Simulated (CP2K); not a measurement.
# A workflow on SiHCl2F (SMILES F[SiH](Cl)Cl)

We compute a structure relaxation (PBE-D3(BJ)/QZV3P-GTH), then the vertical excitations of SiHCl2F. 

The calculation is run with CP2K 2026.2.

**1. Starting point**

SiHCl2F has 5 atoms, charge 0, and is taken as a singlet. SMILES: `F[SiH](Cl)Cl`. Geometry: relaxed at PBE0-D4/def2-TZVP. The run starts from this shape.

Bond lengths: F1–Si2 1.581 Å, Si2–Cl3 2.024 Å, Si2–Cl4 2.024 Å, Si2–H5 1.467 Å. Angles: F1–Si2–Cl3 108.4°, F1–Si2–Cl4 108.4°, Cl3–Si2–Cl4 110.2°, F1–Si2–H5 109.1°, Cl3–Si2–H5 110.4°, Cl4–Si2–H5 110.4°.

**2. A geometry optimisation at PBE-D3(BJ)/QZV3P-GTH (core potential, ngrids 4) (run 1)**

gas.inp

```
&GLOBAL
   PROJECT_NAME gas
   RUN_TYPE GEO_OPT
   PRINT_LEVEL LOW
&END GLOBAL

&MOTION
   &GEO_OPT
      OPTIMIZER BFGS
      MAX_ITER 60
      MAX_FORCE 4.5E-04
      RMS_FORCE 3.0E-04
   &END GEO_OPT
   &PRINT
      &TRAJECTORY
         &EACH
            GEO_OPT 1
         &END EACH
      &END TRAJECTORY
      &FORCES ON
         &EACH
            GEO_OPT 1
         &END EACH
      &END FORCES
      &RESTART OFF
      &END RESTART
      &RESTART_HISTORY OFF
      &END RESTART_HISTORY
   &END PRINT
&END MOTION

&FORCE_EVAL
   METHOD Quickstep
   &DFT
      BASIS_SET_FILE_NAME GTH_BASIS_SETS
      POTENTIAL_FILE_NAME GTH_POTENTIALS
      &QS
         METHOD GPW
         EPS_DEFAULT 1.0E-10
      &END QS
      &MGRID
         CUTOFF 450
         REL_CUTOFF 60
         NGRIDS 4
      &END MGRID
      &POISSON
         PERIODIC NONE
         POISSON_SOLVER WAVELET
      &END POISSON
      &SCF
         SCF_GUESS ATOMIC
         EPS_SCF 5.0E-07
         MAX_SCF 150
         ADDED_MOS 10
         &DIAGONALIZATION
            ALGORITHM STANDARD
         &END DIAGONALIZATION
         &MIXING
            METHOD BROYDEN_MIXING
            ALPHA 0.3
            NBUFFER 8
         &END MIXING
      &END SCF
      &XC
         &XC_FUNCTIONAL
            &GGA_X_PBE
            &END GGA_X_PBE
            &GGA_C_PBE
            &END GGA_C_PBE
         &END XC_FUNCTIONAL
         &VDW_POTENTIAL
            POTENTIAL_TYPE PAIR_POTENTIAL
            &PAIR_POTENTIAL
               TYPE DFTD3(BJ)
               PARAMETER_FILE_NAME dftd3.dat
               REFERENCE_FUNCTIONAL PBE
               R_CUTOFF 15
            &END PAIR_POTENTIAL
         &END VDW_POTENTIAL
      &END XC
      &PRINT
         &MOMENTS
            PERIODIC F
            REFERENCE COM
            MAX_MOMENT 1
         &END MOMENTS
         &MULLIKEN OFF
         &END MULLIKEN
         &HIRSHFELD OFF
         &END HIRSHFELD
      &END PRINT
   &END DFT
   &SUBSYS
      &CELL
         ABC 10 10 10
         PERIODIC NONE
      &END CELL
      &COORD
         F      0.035500    -0.682700     1.466900
         Si     0.115700    -0.048400     0.020800
         Cl    -0.511900     1.872300     0.131500
         Cl    -1.092800    -1.108700    -1.208300
         H      1.503300    -0.106100    -0.452400
      &END COORD
      &TOPOLOGY
         &CENTER_COORDINATES
         &END CENTER_COORDINATES
      &END TOPOLOGY
      &KIND F
         BASIS_SET QZV3P-GTH-q7
         POTENTIAL GTH-PBE-q7
      &END KIND
      &KIND Si
         BASIS_SET QZV3P-GTH-q4
         POTENTIAL GTH-PBE-q4
      &END KIND
      &KIND Cl
         BASIS_SET QZV3P-GTH-q7
         POTENTIAL GTH-PBE-q7
      &END KIND
      &KIND H
         BASIS_SET QZV3P-GTH-q1
         POTENTIAL GTH-PBE-q1
      &END KIND
   &END SUBSYS
&END FORCE_EVAL
```

Launch:

```console
$ OMP_NUM_THREADS=2 cp2k.psmp gas.inp > gas.out
```

Standard output:

```text
CP2K| version string:                                       CP2K version 2026.2
[...]
 GLOBAL| Method name                                                        CP2K
[...]
 GLOBAL| Run type                                                        GEO_OPT
[...]
                             - Atoms:                                          5
[...]
                             - Spherical basis functions:                    137
[...]
 Number of electrons:                                                         26
[...]
     1 NoMix/Diag. 0.30E+00    1.3     1.04578828       -58.8076905711 -5.88E+01
[...]
  *** SCF run converged in    23 steps ***
[...]
 ENERGY| Total FORCE_EVAL ( QS ) energy [hartree]            -58.886960466112193
[...]
 OPT| Step number                                                              0
[...]
 OPT| Total energy [hartree]                                      -58.8869604661
[...]
 OPT| Step number                                                              9
[...]
 OPT| Total energy [hartree]                                      -58.8878193142
[...]
 OPT| Step number                                                             10
[...]
 OPT| Total energy [hartree]                                      -58.8878194207
[...]
 ***                    GEOMETRY OPTIMIZATION COMPLETED                      ***
[...]
    14 Broy./Diag. 0.30E+00    1.4     0.00000015       -58.8878194810 -7.86E-08
  *** SCF run converged in    14 steps ***
[...]
  Overlap energy of the core charge distribution:               0.00000002140451
  Self energy of the core charge distribution:               -143.40843470410513
  Core Hamiltonian energy:                                     36.40702298438028
  Hartree energy:                                              60.20938991547742
  Exchange-correlation energy:                                -12.09112515888904
  Dispersion energy:                                           -0.00467253926912
  Total energy:                                               -58.88781948100108
[...]
  Dipole moment [Debye]
    X=  0.7761974E+00 Y=  0.1408214E+00 Z= -0.6324059E+00  Total=      1.0110639
 ENERGY| Total FORCE_EVAL ( QS ) energy [hartree]            -58.887819481001081
[...]
```

Run time: 4.4 min. Hardware: 2 threads of Arm Neoverse V2, shared host; peak memory 1.5 GiB.

Step by step:

```csv
step,energy from the first frame kept (eV)
0,0.0000
1,-0.0197
2,-0.0181
3,-0.0215
4,-0.0218
5,-0.0225
6,-0.0230
7,-0.0232
8,-0.0233
9,-0.0234
10,-0.0234
11,-0.0234
```

After the run. Bond lengths: F1–Si2 1.594 Å, Si2–Cl3 2.043 Å, Si2–Cl4 2.043 Å, Si2–H5 1.472 Å. Angles: F1–Si2–Cl3 108.5°, F1–Si2–Cl4 108.4°, Cl3–Si2–Cl4 110.1°, F1–Si2–H5 109.2°, Cl3–Si2–H5 110.2°, Cl4–Si2–H5 110.3°.

**3. The excited states at PBE-D3(BJ)/QZV3P-GTH (core potential, ngrids 4) (run 2)**

qs.inp

```
&global
  project qs
  run_type ENERGY
  print_level MEDIUM
&end

&force_eval
  method QS
  &dft
    basis_set_file_name GTH_BASIS_SETS
    potential_file_name GTH_POTENTIALS
    &qs
      method GPW
      eps_default 1.0E-10
    &end
    &mgrid
      cutoff 450
      rel_cutoff 60
      ngrids 4
    &end
    &poisson
      periodic NONE
      poisson_solver WAVELET
    &end
    # SCF settings
    &scf
      scf_guess ATOMIC
      eps_scf 5.0E-07
      max_scf 150
      &diagonalization
        algorithm STANDARD
      &end
      &mixing
        method BROYDEN_MIXING
        alpha 0.3
        nbuffer 8
      &end
    &end
    &xc
      &xc_functional
        &gga_x_pbe
        &end
        &gga_c_pbe
        &end
      &end
      &vdw_potential
        potential_type PAIR_POTENTIAL
        &pair_potential
          type DFTD3(BJ)
          parameter_file_name dftd3.dat
          reference_functional PBE
          r_cutoff 15
        &end
      &end
    &end
    &print
      &moments
        periodic F
        reference COM
        max_moment 1
      &end
      &mo ON
        energies T
        occupation_numbers T
        ndigits 6
        &each
          qs_scf 0
        &end
        add_last NUMERIC
      &end
      &hirshfeld OFF
      &end
    &end
  &end
  # structure
  &subsys
    &cell
      abc 10 10 10
      periodic NONE
    &end
    &coord
      F      4.843809     3.906005     6.328143
      Si     4.916676     4.561906     4.876706
      Cl     4.279529     6.498709     5.008621
      Cl     3.694550     3.503563     3.627337
      H      6.306226     4.514702     4.392497
    &end
    &topology
      &center_coordinates
      &end
    &end
    &kind F
      basis_set QZV3P-GTH-q7
      potential GTH-PBE-q7
    &end
    &kind Si
      basis_set QZV3P-GTH-q4
      potential GTH-PBE-q4
    &end
    &kind Cl
      basis_set QZV3P-GTH-q7
      potential GTH-PBE-q7
    &end
    &kind H
      basis_set QZV3P-GTH-q1
      potential GTH-PBE-q1
    &end
  &end
  &properties
    &tddfpt
      nstates 6
      max_iter 50
      convergence [eV] 1.0E-04
      &dipole_moments
        dipole_form LENGTH
      &end
    &end
  &end
&end
```

Launch:

```console
$ OMP_NUM_THREADS=2 cp2k.psmp -i qs.inp -o qs.out
```

Standard output:

```text
CP2K| version string:                                       CP2K version 2026.2
[...]
 GLOBAL| Method name                                                        CP2K
[...]
 GLOBAL| Run type                                                         ENERGY
[...]
 DFT| Spin restricted Kohn-Sham (RKS) calculation                            RKS
 DFT| Multiplicity                                                             1
[...]
 DFT| Charge                                                                   0
[...]
 FUNCTIONAL| GGA_X_PBE:
[...]
 FUNCTIONAL| GGA_C_PBE:
[...]
 QS| Method:                                                                 GPW
[...]
 QS| Density cutoff [a.u.]:                                                225.0
[...]
 QS| Relative density cutoff [a.u.]:                                        30.0
[...]
                             - Atoms:                                          5
[...]
                             - Spherical basis functions:                    137
[...]
 Number of electrons:                                                         26
[...]
     1 NoMix/Diag. 0.30E+00    1.5     1.02976793       -58.7942229486 -5.88E+01
[...]
    23 Broy./Diag. 0.30E+00    1.4     0.00000028       -58.8875938302  2.09E-07
  *** SCF run converged in    23 steps ***
[...]
  Overlap energy of the core charge distribution:               0.00000002140463
  Self energy of the core charge distribution:               -143.40843470410513
  Core Hamiltonian energy:                                     36.40639562989850
  Hartree energy:                                              60.20996167612513
  Exchange-correlation energy:                                -12.09084391411008
  Dispersion energy:                                           -0.00467253945049
  Total energy:                                               -58.88759383023742
[...]
                     Mulliken Population Analysis
 #  Atom  Element  Kind  Atomic population                           Net charge
       1     F        1          7.460862                             -0.460862
       2     Si       2          2.760216                              1.239784
       3     Cl       3          7.361795                             -0.361795
       4     Cl       3          7.361922                             -0.361922
       5     H        4          1.055205                             -0.055205
 # Total charge                             26.000000                 -0.000000
[...]
  Dipole moment [Debye]
    X=  0.7762107E+00 Y=  0.1408180E+00 Z= -0.6319639E+00  Total=      1.0107973
[...]
 TDDFPT|                               1       137        13       124       137
[...]
 TDDFPT|      1       7.29561  -5.7654E-02 -2.9503E-01 -1.3562E-01   1.94397E-02
[...]
 TDDFPT|      3       7.45320   2.4239E-02  1.1135E-01  5.0946E-02   2.84520E-03
 TDDFPT|      4       7.48731   4.5060E-01 -5.2803E-02 -7.8494E-02   3.88865E-02
 TDDFPT|      5       7.69071  -1.3938E-01 -1.8383E-02  1.0102E-01   5.64711E-03
 TDDFPT|      6       7.75849  -1.0818E-01  8.8795E-02 -1.4261E-01   7.58893E-03
[...]
 ENERGY| Total FORCE_EVAL ( QS ) energy [hartree]            -58.887593830237421
[...]
```

Wall time 68 s (2 threads of Arm Neoverse V2, shared host); peak memory 1.8 GiB.

The roots found:

```csv
excited state,energy (eV),strength
1,7.296,0.0194
2,7.432,0.0011
3,7.453,0.0028
4,7.487,0.0389
5,7.691,0.0056
6,7.758,0.0076
```

**4. What came out**

| quantity | value |
| --- | --- |
| run 1, PBE-D3(BJ)/QZV3P-GTH: total energy at the end | -58.88782 Eh |
| run 1, PBE-D3(BJ)/QZV3P-GTH: dipole moment | 1.01 D |
| run 1, PBE-D3(BJ)/QZV3P-GTH: dispersion energy | -12.27 kJ/mol |
| run 2, PBE-D3(BJ)/QZV3P-GTH: total energy | -58.88759 Eh |
| run 2, PBE-D3(BJ)/QZV3P-GTH: HOMO energy | -8.22 eV |
| run 2, PBE-D3(BJ)/QZV3P-GTH: lowest excitation energy | 7.30 eV |

The brightest of the 6 transitions from the ground state lies at 7.49 eV (166 nm, f = 0.039); the lowest, at 7.30 eV, has f = 0.019. The basis has no diffuse functions, so Rydberg states are missing or pushed up, and the true lowest state may lie lower.
